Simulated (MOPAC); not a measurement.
**PM6-D3 run of C2H5Cl2InN (SMILES [CH2][N](C)[In]([Cl])[Cl])**

Aim: the vertical ionisation energy of C2H5Cl2InN at PM6-D3, from 2 runs. 

The calculation is run with MOPAC 23.2.5.

14 further runs of the same task are left out: 14 set aside as unsound or not needed.

## Step 1: The molecule

C2H5Cl2InN has 11 atoms, charge 0, and is taken as a doublet. As SMILES, `[CH2][N](C)[In]([Cl])[Cl]`. The shape was relaxed beforehand at PM6-D3. This is one conformer, not always the lowest.

Bond lengths: C1–N2 1.289 Å, N2–C3 1.469 Å, N2–In4 2.289 Å, In4–Cl5 2.381 Å, In4–Cl6 2.383 Å, C1–H7 1.103 Å, C1–H8 1.094 Å, C3–H9 1.107 Å, C3–H10 1.115 Å, C3–H11 1.101 Å. Some angles: C1–N2–C3 121.2°, C1–N2–In4 122.9°, C3–N2–In4 115.7°, N2–In4–Cl5 90.9°, N2–In4–Cl6 89.8°, Cl5–In4–Cl6 110.6°, N2–C1–H7 120.1°, N2–C1–H8 126.2°, N2–C3–H9 109.6°, N2–C3–H10 109.0°.

## Step 2: The harmonic vibrations at PM6-D3

The input, mol.mop:

```
THERMO UHF FORCE PM6-D3 AUX(PRECISION=6) T=10M THREADS=1
C2H5Cl2InN charge 0
[CH2][N](C)[In]([Cl])[Cl]
C     -0.464262 1    -1.202686 1     0.756411 1
N      0.034064 1    -0.106101 1     0.296537 1
C      1.244936 1    -0.109804 1    -0.534434 1
In    -0.979484 1     1.929537 1     0.562320 1
Cl    -0.539556 1     2.486993 1    -1.710012 1
Cl    -3.091696 1     0.844183 1     0.763943 1
H     -1.391099 1    -1.181108 1     1.354465 1
H     -0.061531 1    -2.208876 1     0.605918 1
H      1.961005 1     0.642491 1    -0.150708 1
H      0.977940 1     0.214516 1    -1.567449 1
H      1.763534 1    -1.078326 1    -0.608231 1
```

On the command line:

```
mopac mol.mop
```

mol.out:

```text
MOPAC v23.2.5
PM6-D3 CALCULATION RESULTS
[...]
           Empirical Formula: C2 H5 N In Cl2  =    11 atoms
      MOLECULAR POINT GROUP   :   C1
[...]
 DIPOLE           X         Y         Z       TOTAL
 POINT-CHG.    -1.946     4.096    -5.977     7.503
 HYBRID        -0.725     0.985     1.108     1.651
 SUM           -2.671     5.081    -4.869     7.528
          GRADIENT NORM =   0.13986
[...]
          ZERO POINT ENERGY      41.575 KCAL/MOL
[...]
 FREQUENCY            16.56         N  2 -- C  3         +18.5% (999.0%)      0.0%
[...]
 FREQUENCY            64.32         C  3 -- H  9         +15.7% (566.4%)     23.7%
[...]
 FREQUENCY          2650.64         C  1 -- H  7         +66.1% ( 84.0%)     99.6%
[...]
 FREQUENCY          2665.68         C  3 -- H 11         +53.4% ( 75.7%)     98.7%
[...]
 FREQUENCY          2714.03         C  1 -- H  8         +68.0% ( 82.2%)     97.5%
[...]
 FREQUENCY          2751.75         C  3 -- H 11         +39.2% ( 60.4%)     96.4%
[...]
   TEMP. (K)   PARTITION FUNCTION   H.O.F.    ENTHALPY  HEAT CAPACITY ENTROPY
                                   KCAL/MOL   CAL/MOLE    CAL/K/MOL  CAL/K/MOL
 298.00  VIB.     0.2569D+04                  3945.5386    22.0145    28.8424
         ROT.     0.7215D+06                   888.2803     2.9808    29.7863
         INT.     0.1854D+10                  4833.8189    24.9953    58.6287
         TRA.     0.3346D+28                  1480.4672     4.9680    42.1829
         TOT.                      -64.143    6314.2861    29.9633   100.8116
 200.00  VIB.     0.2502D+03                  2014.8837    17.2947    21.0485
         ROT.     0.3967D+06                   596.1613     2.9808    28.5977
[...]
           FORCE CONSTANT IN CARTESIAN COORDINATES (Millidynes/A)
    ATOM   CHEMICAL       X               Y               Z
   NUMBER   SYMBOL  FORCE CONSTANT  FORCE CONSTANT  FORCE CONSTANT
      1       C       13.592219        6.617190        2.236768
      2       N       14.288831        7.244570        1.611609
      3       C        6.665016        7.205586        5.901518
      4      In        2.986077        2.198551        1.982267
      5      Cl        1.087148        0.562604        1.182811
      6      Cl        1.507789        0.669625        0.644905
      7       H        1.740541        3.020541        0.392771
      8       H        2.044503        2.749428        0.376983
      9       H        2.301838        0.697001        2.248848
     10       H        1.381743        0.760284        3.069749
[...]
 * JOB ENDED NORMALLY *
[...]
```

Wall time 0.87 s (1 thread of Arm Neoverse N1, shared host).

## Step 3: The singlet cation: a single-point energy at PM6-D3

The input, input.mop:

```
DISP 1SCF CHARGE=1 PM6-D3 THREADS=1 AUX(PRECISION=6)


C     -0.464262 1    -1.202686 1     0.756411 1
N      0.034064 1    -0.106101 1     0.296537 1
C      1.244936 1    -0.109804 1    -0.534434 1
In    -0.979484 1     1.929537 1     0.562320 1
Cl    -0.539556 1     2.486993 1    -1.710012 1
Cl    -3.091696 1     0.844183 1     0.763943 1
H     -1.391099 1    -1.181108 1     1.354465 1
H     -0.061531 1    -2.208876 1     0.605918 1
H      1.961005 1     0.642491 1    -0.150708 1
H      0.977940 1     0.214516 1    -1.567449 1
H      1.763534 1    -1.078326 1    -0.608231 1
```

On the command line:

```
mopac input.mop
```

input.out:

```text
MOPAC v23.2.5
PM6-D3 CALCULATION RESULTS
[...]
           Empirical Formula: C2 H5 N In Cl2  =    11 atoms
      MOLECULAR POINT GROUP   :   C1
[...]
     SCF FIELD WAS ACHIEVED
[...]
                              SUM =        153.99717 KCAL/MOL = FINAL HEAT OF FORMATION
          TOTAL ENERGY            =      -1049.20734 EV
          ELECTRONIC ENERGY       =      -3545.26219 EV
          CORE-CORE REPULSION     =       2496.05486 EV
          COSMO AREA              =        162.46 SQUARE ANGSTROMS
          COSMO VOLUME            =        163.97 CUBIC ANGSTROMS
          IONIZATION POTENTIAL    =         15.328132 EV
          HOMO LUMO ENERGIES (EV) =        -15.328 -8.086
          NO. OF FILLED LEVELS    =         17
          MOLECULAR WEIGHT        =        228.7942         POINT GROUP:  C1
[...]
                             CARTESIAN COORDINATES
   1    C       -0.464262000    -1.202686000     0.756411000
   2    N        0.034064000    -0.106101000     0.296537000
   3    C        1.244936000    -0.109804000    -0.534434000
   4   In       -0.979484000     1.929537000     0.562320000
   5   Cl       -0.539556000     2.486993000    -1.710012000
   6   Cl       -3.091696000     0.844183000     0.763943000
   7    H       -1.391099000    -1.181108000     1.354465000
   8    H       -0.061531000    -2.208876000     0.605918000
   9    H        1.961005000     0.642491000    -0.150708000
  10    H        0.977940000     0.214516000    -1.567449000
  11    H        1.763534000    -1.078326000    -0.608231000
           Empirical Formula: C2 H5 N In Cl2  =    11 atoms
[...]
              NET ATOMIC CHARGES AND DIPOLE CONTRIBUTIONS
  ATOM NO.   TYPE          CHARGE      No. of ELECS.   s-Pop       p-Pop       d-Pop
    1          C          -0.062425        4.0624     1.15145     2.91097
    2          N          -0.138708        5.1387     1.55500     3.58371
    3          C          -0.392381        4.3924     1.09979     3.29259
    4         In           0.865334        2.1347     0.91653     1.21814
    5         Cl          -0.137861        7.1379     1.99767     5.13867     0.00152
    6         Cl          -0.152328        7.1523     1.99772     5.15307     0.00154
    7          H           0.207093        0.7929     0.79291
    8          H           0.204371        0.7956     0.79563
    9          H           0.193010        0.8070     0.80699
   10          H           0.215276        0.7847     0.78472
   11          H           0.198619        0.8014     0.80138
 DIPOLE           X         Y         Z       TOTAL
 POINT-CHG.     4.174    -3.853     2.308     6.131
 HYBRID         0.739     0.359     0.988     1.285
 SUM            4.913    -3.494     3.296     6.871
[...]
 * JOB ENDED NORMALLY *
[...]
```

Run time: 0.06 s. Hardware: 1 thread of Arm Neoverse N1, shared host.

## Step 4: Summary of results

Level: PM6-D3.

```
                                          quantity           value
                  run 2, PM6-D3: heat of formation  -64.1 kcal/mol
         run 2, PM6-D3: lowest harmonic wavenumber         17 cm⁻¹
        run 2, PM6-D3: highest harmonic wavenumber       2752 cm⁻¹
                  run 2, PM6-D3: zero-point energy    174.0 kJ/mol
                      singlet cation: total energy    -38.55766 Eh
                       singlet cation: HOMO energy       -15.33 eV
                       singlet cation: LUMO energy        -8.09 eV
                     singlet cation: HOMO–LUMO gap         7.24 eV
                 singlet cation: dispersion energy   -14.57 kJ/mol
                 singlet cation: heat of formation  154.0 kcal/mol
vertical ionisation energy (to the singlet cation)        9.459 eV
```

Removing an electron at fixed nuclei costs 9.46 eV (913 kJ/mol). Only the singlet of the ionised species was computed; a triplet could lie lower. All 27 modes (run 2, PM6-D3) are real, though the softest (17 cm⁻¹) is within numerical noise.
